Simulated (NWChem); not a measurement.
**CH4Br2Si (SMILES C[SiH](Br)Br): levels of theory compared**

We compute a comparison of 4 runs (HF/STO-3G, HF/3-21G, B3LYP/6-31G*) of CH4Br2Si. 

The results are computed with NWChem 7.3.0.

## 1. Starting point

CH4Br2Si has 8 atoms, charge 0, and is taken as a singlet. SMILES: `C[SiH](Br)Br`. Geometry: relaxed at PBE0-D4/def2-TZVP.

Bond lengths: C1–Si2 1.850 Å, Si2–Br3 2.217 Å, Si2–Br4 2.217 Å, C1–H5 1.093 Å, C1–H6 1.093 Å, C1–H7 1.091 Å, Si2–H8 1.478 Å. Some angles: C1–Si2–Br3 109.8°, C1–Si2–Br4 109.8°, Br3–Si2–Br4 109.3°, C1–Si2–H8 113.5°, Br3–Si2–H8 107.2°, Br4–Si2–H8 107.2°, Si2–C1–H5 109.9°, Si2–C1–H6 109.9°, Si2–C1–H7 110.4°, H5–C1–H6 109.0°.

## 2. Energy and gradient at HF/STO-3G (run 1)

test.nw reads:

```
start test
memory stack 880 mb heap 220 mb global 1100 mb

geometry units angstrom noautosym nocenter noautoz
 C    -0.107600    1.031600   -0.095700
 Si   -0.012000   -0.796500    0.170300
 Br    2.022300   -1.349500    0.855300
 Br   -0.461800   -1.854800   -1.724700
 H    -1.110400    1.307100   -0.430600
 H     0.112200    1.555600    0.837400
 H     0.613700    1.344500   -0.852600
 H    -0.964100   -1.295000    1.184700
end

basis spherical bse
 C library STO-3G
 Si library STO-3G
 Br library STO-3G
 H library STO-3G
end

scf
 thresh 1e-08
 maxiter 80
end

task scf gradient
```

On the command line:

```bash
$ nwchem test.nw > test.out
```

Log:

```text
[...]
  functions       =    54
[...]
  wavefunction    = RHF
[...]
         Total SCF energy =  -5414.790419873116
      One-electron energy =  -8717.184901520206
      Two-electron energy =   2730.969212207901
 Nuclear repulsion energy =    571.425269439189
        Time for solution =      3.8s
[...]
                         RHF ENERGY GRADIENTS
    atom               coordinates                        gradient
                 x          y          z           x          y          z
   1 C      -0.203335   1.949441  -0.180847    0.002010  -0.007904  -0.000318
   2 Si     -0.022677  -1.505167   0.321820    0.011267   0.022515  -0.015273
   3 Br      3.821593  -2.550185   1.616283    0.003290  -0.001593   0.000565
   4 Br     -0.872675  -3.505064  -3.259210   -0.000058  -0.002272  -0.002913
   5 H      -2.098352   2.470061  -0.813716   -0.008813  -0.000529  -0.002892
   6 H       0.212027   2.939658   1.582457    0.002433   0.001741   0.008758
   7 H       1.159725   2.540737  -1.611180    0.006296   0.000029  -0.006092
   8 H      -1.821885  -2.447195   2.238758   -0.016424  -0.011987   0.018165
[...]
```

Wall time 5.7 s (1 thread of AMD EPYC 9R45 (Zen 5), shared host); peak memory 0.1 GiB.

## 3. Energy and forces at HF/3-21G (run 2)

ch4br2si.nw reads:

```
echo
start ch4br2si
title "CH4Br2Si hf"
memory total 2200 mb

geometry noautosym nocenter noautoz
 C     -0.107600     1.031600    -0.095700
 Si    -0.012000    -0.796500     0.170300
 Br     2.022300    -1.349500     0.855300
 Br    -0.461800    -1.854800    -1.724700
 H     -1.110400     1.307100    -0.430600
 H      0.112200     1.555600     0.837400
 H      0.613700     1.344500    -0.852600
 H     -0.964100    -1.295000     1.184700
end

basis spherical bse
 * library 3-21G
end

scf
 singlet
 rhf
 thresh 1e-08
 maxiter 80
end

task scf gradient
```

On the command line:

```bash
$ nwchem ch4br2si.nw > ch4br2si.out
```

Log:

```text
[...]
  functions       =    74
[...]
  wavefunction    = RHF
[...]
         Total SCF energy =  -5447.552580421287
      One-electron energy =  -8733.537292171895
      Two-electron energy =   2714.559442311420
 Nuclear repulsion energy =    571.425269439189
        Time for solution =      4.0s
[...]
                         RHF ENERGY GRADIENTS
    atom               coordinates                        gradient
                 x          y          z           x          y          z
   1 C      -0.203335   1.949441  -0.180847    0.001125  -0.016813   0.002258
   2 Si     -0.022677  -1.505167   0.321820    0.022569  -0.003482  -0.021060
   3 Br      3.821593  -2.550185   1.616283   -0.031376   0.007296  -0.011809
   4 Br     -0.872675  -3.505064  -3.259210    0.008397   0.015387   0.029497
   5 H      -2.098352   2.470061  -0.813716   -0.005387  -0.000794  -0.001668
   6 H       0.212027   2.939658   1.582457    0.001480   0.000590   0.005443
   7 H       1.159725   2.540737  -1.611180    0.004070  -0.000463  -0.003846
   8 H      -1.821885  -2.447195   2.238758   -0.000879  -0.001722   0.001186
[...]
```

Run time: 6 s. Hardware: 1 thread of AMD EPYC 9R45 (Zen 5), shared host; peak memory 0.1 GiB.

Run 3 isn't shown in full; the table further down has it.

## 4. Energy and gradient at B3LYP/6-31G(d) (spherical functions) (run 4)

m1.nw reads:

```
start m1
memory total 2200 mb
charge 0

geometry noautosym nocenter noautoz
  C    -0.107600    1.031600   -0.095700
  Si   -0.012000   -0.796500    0.170300
  Br    2.022300   -1.349500    0.855300
  Br   -0.461800   -1.854800   -1.724700
  H    -1.110400    1.307100   -0.430600
  H     0.112200    1.555600    0.837400
  H     0.613700    1.344500   -0.852600
  H    -0.964100   -1.295000    1.184700
end

basis spherical bse
  C library 6-31G*
  Si library 6-31G*
  Br library 6-31G*
  H library 6-31G*
end

dft
  xc b3lyp
  grid fine
  convergence energy 1e-08
  maxiter 100
  mulliken
end

task dft gradient
```

On the command line:

```bash
$ nwchem m1.nw > m1.out
```

Log:

```text
[...]
          Wavefunction type:  closed shell.
          No. of atoms     :     8
          No. of electrons :    94
[...]
          Charge           :     0
          Spin multiplicity:     1
[...]
          AO basis - number of functions:   104
[...]
              XC Information
              --------------
                         B3LYP Method XC Potential
                     Hartree-Fock (Exact) Exchange  0.200
                        Slater Exchange Functional  0.800 local
                    Becke 1988 Exchange Functional  0.720 non-local
              Lee-Yang-Parr Correlation Functional  0.810
                  VWN I RPA Correlation Functional  0.190 local
[...]
 d= 0,ls=0.0,diis     1  -5477.8003653240 -6.05D+03  1.11D-02  5.01D-01     3.8
[...]
 d= 0,ls=0.0,diis     8  -5477.8598029707 -3.46D-10  1.62D-06  1.91D-08    21.5
         Total DFT energy =    -5477.859802970706
      One electron energy =    -8758.629243513318
           Coulomb energy =     2919.972487187778
    Exchange-Corr. energy =     -210.628316084356
 Nuclear repulsion energy =      571.425269439189
[...]
      Total Density - Mulliken Population Analysis
     ---------------------------------------------
    Atom       Charge   Shell Charges
 -----------   ------   -------------------------------------------------------
    1 C    6     6.66   2.00  0.67  2.15  0.67  1.15  0.02
    2 Si  14    13.45   2.00  2.00  5.96  1.03  1.78  0.16  0.30  0.23
    3 Br  35    35.22   2.00  2.00  6.00  2.00  5.99  1.63  3.87  0.32  1.39  6.95  2.92  0.16
    4 Br  35    35.22   2.00  2.00  6.00  2.00  5.99  1.63  3.87  0.32  1.39  6.95  2.92  0.16
    5 H    1     0.81   0.52  0.29
    6 H    1     0.81   0.52  0.29
    7 H    1     0.80   0.51  0.29
    8 H    1     1.04   0.51  0.52
[...]
  wavefunction    = closed shell
                         DFT ENERGY GRADIENTS
    atom               coordinates                        gradient
                 x          y          z           x          y          z
   1 C      -0.203335   1.949441  -0.180847    0.000396  -0.003651   0.000378
   2 Si     -0.022677  -1.505167   0.321820    0.004196   0.002305  -0.004500
   3 Br      3.821593  -2.550185   1.616283   -0.008271   0.002033  -0.003615
   4 Br     -0.872675  -3.505064  -3.259210    0.002686   0.004262   0.007764
   5 H      -2.098352   2.470061  -0.813716    0.001736  -0.001485   0.000638
   6 H       0.212027   2.939658   1.582457   -0.000252  -0.001902  -0.001436
   7 H       1.159725   2.540737  -1.611180   -0.001045  -0.001554   0.001302
   8 H      -1.821885  -2.447195   2.238758    0.000554  -0.000008  -0.000530
[...]
```

Wall time 32 s (1 thread of AMD EPYC 9R45 (Zen 5), shared host); peak memory 0.13 GiB.

## 5. The series

```csv
run,level,Cartesian functions,iteration cap,energy (Eh),dipole moment (D),HOMO energy (eV),LUMO energy (eV),wall time
1,HF/STO-3G,no,80,-5414.790420,2.68,-8.49,8.03,5.7 s
2,HF/3-21G,no,80,-5447.552580,2.91,-11.11,3.41,6 s
3,B3LYP/6-31G* (Cartesian functions),yes,100,-5477.879317,–,–,–,32 s
4,B3LYP/6-31G* (spherical functions),no,100,-5477.859803,2.32,-8.07,-0.42,32 s
```

## 6. Results

```
                       quantity           value
            run 4: total energy  -5477.85980 Eh
           run 4: dipole moment          2.32 D
             run 4: HOMO energy        -8.07 eV
             run 4: LUMO energy        -0.42 eV
           run 4: HOMO–LUMO gap         7.64 eV
run 4: largest force on an atom      0.476 eV/Å
```

What this shows: Over runs 1, 2, 4 the dipole moment (its size) runs from 2.32 D (B3LYP/6-31G*) to 2.91 D (HF/3-21G). The two ends differ in method and basis. Over runs 1, 2, 4 the HOMO–LUMO gap runs from 7.64 eV (B3LYP/6-31G*) to 16.52 eV (HF/STO-3G). In run 1 the basis is minimal, so the values are rough. All runs together took 76 s, the longest 32 s.
